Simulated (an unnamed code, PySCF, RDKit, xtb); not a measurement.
# C2H5BLi−: from the formula to a structure

Only the formula C2H5BLi− is given (charge -1). Aim: find the structure of lowest free energy at 600 K, then its properties.

Plan: many cheap relaxations first (GFN2-xTB), then density-functional screening, relaxation at r2SCAN-D4/def2-SVPD, vibrations and a final energy. The numbers are computed, not measured.

8 further runs of the same task are left out: 1 for a known fault of the program, 7 set aside as unsound or not needed.

## 1. Drawing up candidates

A program enumerates the bonding patterns with one Lewis structure each (two rings at most, one unusual centre or charged pair), with their diastereomers. O–O, O–halogen and N–halogen bonds and N–N–N chains are not drawn. That gives 73 candidates.

c003 [Li][C@H]([BH3-])[CH] (triplet); c008 [Li-]1[CH+][BH2-][CH2]1; c012 [Li][BH2-][C]C; c079 [Li][BH-]([CH2+])[CH2-]; c084 [LiH-][C](=B)C; c099 [LiH-]/[CH]=B/C; c105 [LiH-][CH2]B=C; c119 [BH2][Li-][CH]=C; c126 [LiH-][BH]C=C; c145 [LiH-]/[B]=C\C; c162 [CH2+][B@@H-]1[Li-][CH2]1; c170 [Li-]1[CH2]B[CH2]1; c184 [Li][B-](=C)C; c201 [Li][CH2][C][BH3-]; c215 [Li][C@H](B)[CH2-]; c217 C=[B][Li-][CH3]; c252 [LiH-]/[CH]=B\C; c257 [Li]/[CH]=[BH-]\C; c262 [Li][C]C[BH3-] (triplet); c267 [Li][BH-]1CC1; c288 C[B]1[Li-][CH2]1; c325 [Li][C@@H]1[BH2-]C1; c347 [CH+]=[BH-][Li-][CH3]; c371 [Li]/[BH-]=C/C; c375 [Li][CH-]CB; c385 [Li][C]C[BH3-]; c396 [BH2-]=[CH][Li-][CH2+]; c405 [LiH-][B+]C[CH2-]; c411 [BH3-][C@@H]1[Li-][CH+]1; c427 [BH3-][C+]1[Li-][CH2]1; c443 [Li][CH2][BH-]=C; c475 C[B@@H-]1[Li-][CH+]1; c479 [Li][C][BH2-]C; c500 B=[CH][Li-][CH3]; c524 [Li][C]([BH3-])=C; c528 [BH3-][Li-][C+]=C; c533 [LiH-][C@@H]1BC1; c548 [LiH-]/[CH]=C/B; c598 [Li][BH-]([CH])C (triplet); c602 [Li-]1[BH2-]C[CH+]1; and 33 more.

Candidates are built by distance geometry, with a force field where one applies, in up to four conformers (letters a to d). 16 starts with atoms placed at random are added, to find patterns that the rules miss.

## 2. First filter: tight binding

All 109 starts are relaxed the same way. One of them, c997a (enumerated, embedded by distance geometry and UFF), in full:

File start.xyz:

```xyz
9
c997a
C     -2.276988     1.667817     0.306899
C     -1.059396     0.903847     0.645768
B     -2.514694     1.771610    -1.281015
Li    -0.826676     2.935510     1.044241
H     -2.586640     2.826322    -1.784780
H     -2.694850     0.836735    -1.918893
H     -3.154413     1.350386     0.865130
H     -1.138605     0.225079     1.484918
H     -0.484870     0.453827    -0.214289
```

Run with:

```sh
$ xtb start.xyz --gfn 2 --opt --chrg -1
```

Output, shortened:

```text
* xtb version 6.7.1
[...]
          :  # basis functions                  21          :
[...]
          :  # electrons                        18          :
[...]
          :  Hamiltonian                  GFN2-xTB          :
[...]
          :  net charge                         -1          :
          :  unpaired electrons                  0          :
[...]
   *** convergence criteria satisfied after 41 iterations ***
[...]
   *** GEOMETRY OPTIMIZATION CONVERGED AFTER 24 ITERATIONS ***
[...]
   *** convergence criteria satisfied after 3 iterations ***
[...]
         ::                     SUMMARY                     ::
         :::::::::::::::::::::::::::::::::::::::::::::::::::::
         :: total energy              -8.400979411630 Eh    ::
         :: gradient norm              0.000396537891 Eh/a0 ::
         :: HOMO-LUMO gap              0.884527251895 eV    ::
         ::.................................................::
         :: SCC energy                -8.517291377811 Eh    ::
         :: -> isotropic ES            0.163534393604 Eh    ::
         :: -> anisotropic ES          0.005018145134 Eh    ::
         :: -> anisotropic XC         -0.004938176492 Eh    ::
         :: -> dispersion             -0.005695650059 Eh    ::
         :: repulsion energy           0.116311966181 Eh    ::
         :: add. restraining           0.000000000000 Eh    ::
         :: total charge              -1.000000000000 e     ::
         :::::::::::::::::::::::::::::::::::::::::::::::::::::
[...]
         9        2.0000           -0.0574577              -1.5635 (HOMO)
        10                         -0.0249519              -0.6790 (LUMO)
[...]
          | TOTAL ENERGY               -8.400979411630 Eh   |
          | GRADIENT NORM               0.000396537891 Eh/α |
          | HOMO-LUMO GAP               0.884527251895 eV   |
           -------------------------------------------------
[...]
```

## 3. What the search left

105 of the 109 relaxations converged; 35 ended on a minimum already found. 70 distinct structures remain, the lowest 22 here:

| label | start | SMILES after | spin | energy (kcal/mol) | note |
| --- | --- | --- | --- | --- | --- |
| c465 | random | [H]1[BH2][C]2[CH][LiH]12 ‡ | singlet | 0.0 |  |
| c863 | random | [CH][C]1[LiH][BH3]1 ‡ | singlet | 0.7 |  |
| c437 | random | [CH][C]1[LiH][BH3]1 ‡ | singlet | 2.9 |  |
| c012a | drawn | [BH2][C]1[LiH][CH2]1 ‡ | singlet | 13.7 | bonds changed |
| c767a | drawn | [BH2][C]1[LiH][CH2]1 ‡ | singlet | 14.4 | bonds changed |
| c535 | random | [H]1[LiH][BH]12[CH][CH]2 ‡ | singlet | 22.7 |  |
| c058 | random | [LiH]1[BH2]2[CH][CH]12 ‡ | singlet | 24.0 |  |
| c461 | random | [H]1[LiH]2[C][CH][BH2]12 ‡ | singlet | 26.5 |  |
| c658b | drawn and random | [H]1[LiH][CH]2[BH][CH]12 ‡ | singlet | 29.4 | bonds changed |
| c105b | drawn | [CH2][B]1[LiH][CH2]1 ‡ | singlet | 29.6 | bonds changed |
| c831a | drawn | [H]1[LiH][CH][CH][BH]1 ‡ | singlet | 29.6 |  |
| c674 | random and drawn | [LiH]1[CH]2[BH][CH2]12 ‡ | singlet | 29.7 |  |
| c548a | drawn | [BH2][C]1[H][LiH][CH]1 ‡ | singlet | 31.0 | bonds changed |
| c012b | drawn | [LiH][C]([BH])[CH3] ‡ | singlet | 33.4 | bonds changed |
| c928a | drawn | [H]1[Li][CH][CH][BH2]1 ‡ | singlet | 46.8 | bonds changed |
| c126b | drawn | [CH2][CH]1[LiH][BH]1 ‡ | singlet | 48.8 | bonds changed |
| c126a | drawn | [CH2][CH]1[LiH][BH]1 ‡ | singlet | 48.9 | bonds changed |
| c405a | drawn | [LiH][B]1[CH2][CH2]1 ‡ | singlet | 58.1 | bonds changed |
| c905a | drawn | [BH3][C]1[H][Li][CH]1 ‡ | singlet | 59.7 | bonds changed |
| c302 | random | [H][H][LiH][C][C][BH2] ‡ | singlet | 60.0 |  |
| c820a | drawn | [BH3][C]1[H][Li][CH]1 ‡ | singlet | 60.6 | bonds changed |
| c201b | drawn | [CH2][C]1[Li][BH3]1 ‡ | singlet | 60.9 | bonds changed |

‡ marks the bonded skeleton alone, with all bonds drawn single: no Lewis structure was assigned that passes a check against the bond lengths.

GFN2-xTB has no spin polarisation, so it can't rank spin states and is rough for open shells.

## 4. Screening with a density functional

A choice of the minima (the low ones first, few conformers of a pattern, up to a cap) and the lowest that fell apart get a single point at r2SCAN-D4/def2-SVPD on the tight-binding geometry, and one at HF/STO-3G for comparison. The lowest singlets are also tried as triplets at the same geometry (label ending in t). The first, c465:

File input.yaml:

```yaml
crystal:
  periodic: [false, false, false]
  atoms:
    - symbol: C
      position_ang: [-0.444040, 1.781983, 1.134986]
    - symbol: C
      position_ang: [-0.767611, 0.794363, 0.519106]
    - symbol: B
      position_ang: [-1.044476, -0.479804, -0.348244]
    - symbol: Li
      position_ang: [1.129263, 0.829022, -0.528842]
    - symbol: H
      position_ang: [2.463758, 1.229070, -0.962888]
    - symbol: H
      position_ang: [-0.053768, -0.661841, -1.106592]
    - symbol: H
      position_ang: [-2.036758, -0.314909, -1.031958]
    - symbol: H
      position_ang: [-0.332658, 2.630885, 1.761647]
    - symbol: H
      position_ang: [-1.174149, -1.453701, 0.368926]
basis:
  gaussian: {orbitals: def2-SVPD}
total_charge: -1
hamiltonian: {xc: {name: r2SCAN}, dispersion: d4}
scf: {lower_state_search: off}
```

Run with:

```sh
$ dft run input.yaml --threads 2 --pin off --max-ram 4350MiB --events-out events.jsonl --progress --plain --runs-dir runs
```

Output, shortened:

```text
Warning: RAYON_NUM_THREADS=2 ignored (pool sized by the plan → 2); use --threads N
Functional definition: r2SCAN
  name "r2SCAN"
[...]
966 factors; their error is unknown
[...]
mean field -3031.52850180 eV, -111.4066175974 hartree, gradient 2.1e-6 eV, S^2 0.000000; 0 other end points of the search recorded, 0 dependent functions left out
reference -3031.52852370 eV, -111.4066184022 hartree; 13, 13 occupied and 99, 99 virtual orbitals, 966 factors
Total energy: -3031.56958801 eV, -111.4081274878 hartree
Checks for a lower state left out: stability, starts, cluster_reference, orbital_swaps, neighbouring_geometries, increment
```

Wall time 0.92 s (2 threads of Intel Xeon 6975P-C (Granite Rapids), shared host).

Relative energies in kcal/mol, each column from its lowest structure that stays in one piece:

| label | SMILES | spin | GFN2-xTB | HF/STO-3G | r2SCAN-D4/def2-SVPD |
| --- | --- | --- | --- | --- | --- |
| c465 | [H]1[BH2][C]2[CH][LiH]12 ‡ | singlet | 0.0 | 0.0 | 0.0 |
| c863 | [CH][C]1[LiH][BH3]1 ‡ | singlet | 0.7 | 5.5 | 1.3 |
| c437 | [CH][C]1[LiH][BH3]1 ‡ | singlet | 2.9 | 10.4 | 2.8 |
| c012a | [BH2][C]1[LiH][CH2]1 ‡ | singlet | 13.7 | 9.7 | 3.5 |
| c767a | [BH2][C]1[LiH][CH2]1 ‡ | singlet | 14.4 | 12.1 | 3.5 |
| c535 | [H]1[LiH][BH]12[CH][CH]2 ‡ | singlet | 22.7 | 19.0 | 13.8 |
| c058 | [LiH]1[BH2]2[CH][CH]12 ‡ | singlet | 24.0 | 25.8 | 16.4 |
| c465t | [H]1[BH2][C]2[CH][LiH]12 ‡ | triplet | – | – | 92.2 |
| c663 | [CH]1[LiH]2[CH][B]12.[H][H] ‡ | singlet | 125.9 | 130.4 | 93.1 |
| c863t | [CH][C]1[LiH][BH3]1 ‡ | triplet | – | – | 94.3 |

‡ marks the bonded skeleton alone, with all bonds drawn single: no Lewis structure was assigned that passes a check against the bond lengths.

## 5. Third filter: density-functional geometries

6 candidates are relaxed at r2SCAN-D4/def2-SVPD (chosen among the lowest in one piece). The first, c465:

File input.yaml:

```yaml
crystal:
  periodic: [false, false, false]
  atoms:
    - {symbol: C, position_ang: [-0.444040, 1.781983, 1.134986]}
    - {symbol: C, position_ang: [-0.767611, 0.794363, 0.519106]}
    - {symbol: B, position_ang: [-1.044476, -0.479804, -0.348244]}
    - {symbol: Li, position_ang: [1.129263, 0.829022, -0.528842]}
    - {symbol: H, position_ang: [2.463758, 1.229070, -0.962888]}
    - {symbol: H, position_ang: [-0.053768, -0.661841, -1.106592]}
    - {symbol: H, position_ang: [-2.036758, -0.314909, -1.031958]}
    - {symbol: H, position_ang: [-0.332658, 2.630885, 1.761647]}
    - {symbol: H, position_ang: [-1.174149, -1.453701, 0.368926]}
basis:
  gaussian:
    orbitals: def2-SVPD
relax:
  f_tol: 0.003
total_charge: -1
hamiltonian:
  xc: r2scan
  dispersion: d4
scf:
  lower_state_search: "off"
```

Run with:

```sh
$ dft run input.yaml --threads 2 --pin off --max-ram 4350MiB --events-out events.jsonl --progress --plain --runs-dir runs
```

Output:

```text
Warning: RAYON_NUM_THREADS=2 ignored (pool sized by the plan → 2); use --threads N
The last accepted step is kept in runs//last_step.txt (removed where the run ends without a failure and the disk answers)
Functional definition: r2SCAN
  name "r2SCAN"
  parameter k0 = 0.174
  parameter k1 = 0.065
  parameter a1 = 4.9479
  exchange = r2scan_x(k0 = k0, k1 = k1, a1 = a1)
  correlation = r2scan_c
these checks for a lower state are left out or cut short: stability, starts, cluster_reference, orbital_swaps, neighbouring_geometries, increment
966 factors; their error is unknown
mean field evaluation 1: about -3028.3497 eV, gradient 2.9e1 eV
mean field evaluation 2: about -3028.0838 eV, gradient 3.2e1 eV
mean field evaluation 4: about -3031.5466 eV, gradient 2.2e0 eV
mean field evaluation 8: about -3031.5662 eV, gradient 5.9e-2 eV
mean field evaluation 16: about -3031.5285 eV, gradient 6.1e-5 eV
mean field -3031.52850177 eV, -111.4066175962 hartree, gradient 2.7e-6 eV, S^2 0.000000; 0 other end points of the search recorded, 0 dependent functions left out
the calculation of the forces begins
reference -3031.52852367 eV, -111.4066184011 hartree; 13, 13 occupied and 99, 99 virtual orbitals, 966 factors
relax step   1: F+E_penalty+E_count = -3031.56956608 eV  Δ(F+E_penalty+E_count) = +0.000e0 eV  max|allowed force component| = 1.839e0 eV/Å  Δτ_max = 0.0000 Å  (16 SCF iters, accepted)
these checks for a lower state are left out or cut short: stability, starts, cluster_reference, orbital_swaps, neighbouring_geometries, increment
966 factors; their error is unknown
mean field -3031.72705423 eV, -111.4139142647 hartree, gradient 2.0e-6 eV, S^2 0.000000; 0 other end points of the search recorded, 0 dependent functions left out
the calculation of the forces begins
reference -3031.72707672 eV, -111.4139150912 hartree; 13, 13 occupied and 99, 99 virtual orbitals, 966 factors
relax step   2: F+E_penalty+E_count = -3031.76714126 eV  Δ(F+E_penalty+E_count) = -1.976e-1 eV  max|allowed force component| = 5.526e-1 eV/Å  Δτ_max = 0.0999 Å  (21 SCF iters, accepted)
these checks for a lower state are left out or cut short: stability, starts, cluster_reference, orbital_swaps, neighbouring_geometries, increment
966 factors; their error is unknown
mean field evaluation 32: about -3031.7675 eV, gradient 2.1e-4 eV
mean field -3031.76748322 eV, -111.4154000024 hartree, gradient 2.2e-6 eV, S^2 0.000000; 0 other end points of the search recorded, 0 dependent functions left out
the calculation of the forces begins
reference -3031.76750623 eV, -111.4154008481 hartree; 13, 13 occupied and 99, 99 virtual orbitals, 966 factors
relax step   3: F+E_penalty+E_count = -3031.80702531 eV  Δ(F+E_penalty+E_count) = -3.988e-2 eV  max|allowed force component| = 1.366e-1 eV/Å  Δτ_max = 0.0830 Å  (21 SCF iters, accepted)
[... 5 lines left out ...]
relax step   4: F+E_penalty+E_count = -3031.80975521 eV  Δ(F+E_penalty+E_count) = -2.730e-3 eV  max|allowed force component| = 1.190e-1 eV/Å  Δτ_max = 0.0245 Å  (21 SCF iters, accepted)
[... 5 lines left out ...]
relax step   5: F+E_penalty+E_count = -3031.81241528 eV  Δ(F+E_penalty+E_count) = -2.660e-3 eV  max|allowed force component| = 5.890e-2 eV/Å  Δτ_max = 0.0619 Å  (21 SCF iters, accepted)
[... 5 lines left out ...]
relax step   6: F+E_penalty+E_count = -3031.81247949 eV  Δ(F+E_penalty+E_count) = -6.421e-5 eV  max|allowed force component| = 4.448e-2 eV/Å  Δτ_max = 0.0458 Å  (20 SCF iters, accepted)
[... 5 lines left out ...]
relax step   7: F+E_penalty+E_count = -3031.81335139 eV  Δ(F+E_penalty+E_count) = -8.719e-4 eV  max|allowed force component| = 9.256e-3 eV/Å  Δτ_max = 0.0262 Å  (21 SCF iters, accepted)
[... 6 lines left out ...]
relax step   8: F+E_penalty+E_count = -3031.81336392 eV  Δ(F+E_penalty+E_count) = -1.253e-5 eV  max|allowed force component| = 6.695e-3 eV/Å  Δτ_max = 0.0025 Å  (13 SCF iters, accepted)
these checks for a lower state are left out or cut short: stability, starts, cluster_reference, orbital_swaps, neighbouring_geometries, increment
966 factors; their error is unknown
mean field -3031.77380003 eV, -111.4156321412 hartree, gradient 2.7e-6 eV, S^2 0.000000; 0 other end points of the search recorded, 0 dependent functions left out
the calculation of the forces begins
reference -3031.77382309 eV, -111.4156329886 hartree; 13, 13 occupied and 99, 99 virtual orbitals, 966 factors
relax step   9: F+E_penalty+E_count = -3031.81338240 eV  Δ(F+E_penalty+E_count) = -1.848e-5 eV  max|allowed force component| = 1.957e-3 eV/Å  Δτ_max = 0.0042 Å  (13 SCF iters, accepted)
Total energy: -3031.81340546 eV, -111.4170876136 hartree
Atom 0 at    -0.474969     1.785865     1.162351 Å, force     0.000037    -0.000004     0.000003 eV/Å
Atom 1 at    -0.834671     0.777938     0.553506 Å, force    -0.001035    -0.000367     0.000343 eV/Å
Atom 2 at    -1.074986    -0.496039    -0.339750 Å, force     0.001957     0.000341    -0.000915 eV/Å
Atom 3 at     1.045550     0.794129    -0.519386 Å, force     0.000103     0.000311     0.000306 eV/Å
Atom 4 at     2.604921     1.343659    -0.972372 Å, force     0.000090     0.000314    -0.000321 eV/Å
Atom 5 at    -0.069328    -0.665520    -1.068077 Å, force    -0.000782    -0.001184     0.000179 eV/Å
Atom 6 at    -2.043907    -0.342361    -1.082324 Å, force     0.000164     0.000104     0.000461 eV/Å
Atom 7 at    -0.210773     2.663371     1.720755 Å, force     0.000144    -0.000011     0.000041 eV/Å
Atom 8 at    -1.202276    -1.505974     0.351439 Å, force    -0.000677     0.000495    -0.000097 eV/Å
Dipole moment:    -1.105386     0.235928     0.828013 e Å
Checks for a lower state left out: stability, starts, cluster_reference, orbital_swaps, neighbouring_geometries, increment
```

Run time: 9.6 s. Hardware: 2 threads of Intel Xeon 6975P-C (Granite Rapids), shared host.

Energy change by step (eV): 0.0000, -0.1976, -0.2375, -0.2402, -0.2428, -0.2429, -0.2438, -0.2438, -0.2438.

After the run. Bond lengths: C1–C2 1.231 Å, C2–B3 1.574 Å, C2–Li4 2.165 Å, Li4–H5 1.714 Å, B3–H6 1.253 Å, B3–H7 1.230 Å, C1–H8 1.073 Å, B3–H9 1.230 Å. Some angles: C1–C2–B3 171.0°, C1–C2–Li4 89.2°, B3–C2–Li4 81.8°, C2–C1–H8 177.0°, C2–B3–H6 108.5°, C2–B3–H7 111.2°, C2–B3–H9 111.2°, C2–Li4–H5 157.4°, H6–B3–H7 107.3°, H6–B3–H9 107.4°.

## 6. After refinement

| label | spin | r2SCAN-D4/def2-SVPD (kcal/mol) | r2SCAN-D4/def2-SVPD, relaxed (kcal/mol) | time | note |
| --- | --- | --- | --- | --- | --- |
| c465 | singlet | 0.0 | 0.0 | 9.6 s |  |
| c863 | singlet | 1.3 | 0.6 | 11 s | rearranged to [CH][C]1[LiH]23[H][BH]12[H]3 ‡ |
| c437 | singlet | 2.8 | 0.6 | 11 s | same minimum as c863 |
| c767a | singlet | 3.5 | 2.0 | 24 s | same minimum as c012a |
| c012a | singlet | 3.5 | 2.0 | 18 s |  |
| c535 | singlet | 13.8 | 13.6 | 9.6 s |  |

‡ marks the bonded skeleton alone, with all bonds drawn single: no Lewis structure was assigned that passes a check against the bond lengths.

c465: Bond lengths: C1–C2 1.231 Å, C2–B3 1.574 Å, C2–Li4 2.165 Å, Li4–H5 1.714 Å, B3–H6 1.253 Å, B3–H7 1.230 Å, C1–H8 1.073 Å, B3–H9 1.230 Å. Some angles: C1–C2–B3 171.0°, C1–C2–Li4 89.2°, B3–C2–Li4 81.8°, C2–C1–H8 177.0°, C2–B3–H6 108.5°, C2–B3–H7 111.2°, C2–B3–H9 111.2°, C2–Li4–H5 157.4°, H6–B3–H7 107.3°, H6–B3–H9 107.4°.

c863: Bond lengths: C1–C2 1.229 Å, C2–B3 1.578 Å, B3–Li4 2.224 Å, B3–H5 1.244 Å, B3–H6 1.244 Å, B3–H7 1.224 Å, C1–H8 1.073 Å, Li4–H9 1.717 Å. Some angles: C1–C2–B3 172.9°, C2–B3–Li4 71.5°, C2–C1–H8 178.7°, C2–B3–H5 108.1°, C2–B3–H6 108.1°, C2–B3–H7 114.0°, Li4–B3–H5 67.7°, Li4–B3–H6 67.4°, Li4–B3–H7 174.5°, B3–Li4–H9 166.1°.

c437: Bond lengths: C1–C2 1.229 Å, C2–B3 1.578 Å, B3–Li4 2.224 Å, Li4–H5 1.717 Å, B3–H6 1.244 Å, B3–H7 1.244 Å, C1–H8 1.073 Å, B3–H9 1.224 Å. Some angles: C1–C2–B3 172.9°, C2–B3–Li4 71.5°, C2–C1–H8 178.7°, C2–B3–H6 108.1°, C2–B3–H7 108.1°, C2–B3–H9 114.0°, Li4–B3–H6 67.5°, Li4–B3–H7 67.5°, Li4–B3–H9 174.5°, B3–Li4–H5 166.1°.

c767a: Bond lengths: C1–C2 1.330 Å, C1–B3 1.433 Å, C1–Li4 2.156 Å, Li4–H5 1.710 Å, B3–H6 1.221 Å, B3–H7 1.221 Å, C2–H8 1.104 Å, C2–H9 1.111 Å. Angles: C2–C1–B3 178.4°, C2–C1–Li4 86.2°, B3–C1–Li4 92.2°, C1–C2–H8 123.2°, C1–C2–H9 124.3°, C1–B3–H6 121.0°, C1–B3–H7 121.0°, C1–Li4–H5 168.5°, H8–C2–H9 112.5°, H6–B3–H7 118.1°.

## 7. Harmonic analysis of the finalists

The lowest few in one piece go on as finalists (c535 drops out). Harmonic vibrations at r2SCAN-D4/def2-SVPD test each finalist and give the zero-point energy and the thermal terms. The first, c465:

File input.yaml:

```yaml
crystal:
  periodic: [false, false, false]
  atoms:
    - {symbol: C, position_ang: [-0.474969, 1.785865, 1.162351]}
    - {symbol: C, position_ang: [-0.834671, 0.777938, 0.553506]}
    - {symbol: B, position_ang: [-1.074986, -0.496039, -0.339750]}
    - {symbol: Li, position_ang: [1.045550, 0.794129, -0.519386]}
    - {symbol: H, position_ang: [2.604921, 1.343659, -0.972372]}
    - {symbol: H, position_ang: [-0.069328, -0.665520, -1.068077]}
    - {symbol: H, position_ang: [-2.043907, -0.342361, -1.082324]}
    - {symbol: H, position_ang: [-0.210773, 2.663371, 1.720755]}
    - {symbol: H, position_ang: [-1.202276, -1.505974, 0.351439]}
basis:
  gaussian:
    orbitals: def2-SVPD
phonons: {}
total_charge: -1
scf:
  lower_state_search: "off"
hamiltonian:
  xc: r2scan
  dispersion: d4
```

Run with:

```sh
$ dft run input.yaml --threads 2 --pin off --max-ram 4350MiB --events-out events.jsonl --progress --plain --runs-dir runs
```

Output, shortened:

```text
Warning: RAYON_NUM_THREADS=2 ignored (pool sized by the plan → 2); use --threads N
Functional definition: r2SCAN
  name "r2SCAN"
[...]
966 factors; their error is unknown
[...]
mean field -3031.77378586 eV, -111.4156316202 hartree, gradient 3.2e-6 eV, S^2 0.000000; 0 other end points of the search recorded, 0 dependent functions left out
[...]
reference -3031.77380888 eV, -111.4156324663 hartree; 13, 13 occupied and 99, 99 virtual orbitals, 966 factors
[...]
Atom 7 at    -0.210773     2.663371     1.720755 Å, force     0.000139    -0.000003     0.000050 eV/Å
Atom 8 at    -1.202276    -1.505974     0.351439 Å, force    -0.000674     0.000485    -0.000091 eV/Å
Dipole moment:    -1.105350     0.235945     0.828006 e Å
Vibrations: 123.75 180.72 311.22 321.27 326.16 335.00 445.59 565.80 614.62 783.51 838.55 895.05 1109.44 1113.07 1127.50 1207.17 2068.42 2239.10 2380.34 2409.70 3447.49 cm⁻¹, zero-point energy 1.416115 eV
Checks for a lower state left out: stability, starts, cluster_reference, orbital_swaps, neighbouring_geometries, increment
```

Wall time 48 s (2 threads of Intel Xeon 6975P-C (Granite Rapids), shared host).

## 8. Zero-point energy and free-energy terms

At 600 K and 1 atm, ideal gas, rigid rotor and harmonic oscillator:

| label | SMILES | spin | point group | lowest mode (cm⁻¹) | zero-point (kcal/mol) | G − E (kcal/mol) |
| --- | --- | --- | --- | --- | --- | --- |
| c465 | [H]1[BH2][C]2[CH][LiH]12 ‡ | singlet | Cs | 124 | 32.7 | -10.6 |
| c863 | [CH][C]1[LiH]23[H][BH]12[H]3 ‡ | singlet | Cs | 97 | 32.6 | -11.0 |
| c012a | [BH2][C]1[LiH][CH2]1 ‡ | singlet | Cs | 82 | 33.6 | -10.7 |

‡ marks the bonded skeleton alone, with all bonds drawn single: no Lewis structure was assigned that passes a check against the bond lengths.

(Part 1 of 2 ends here.)
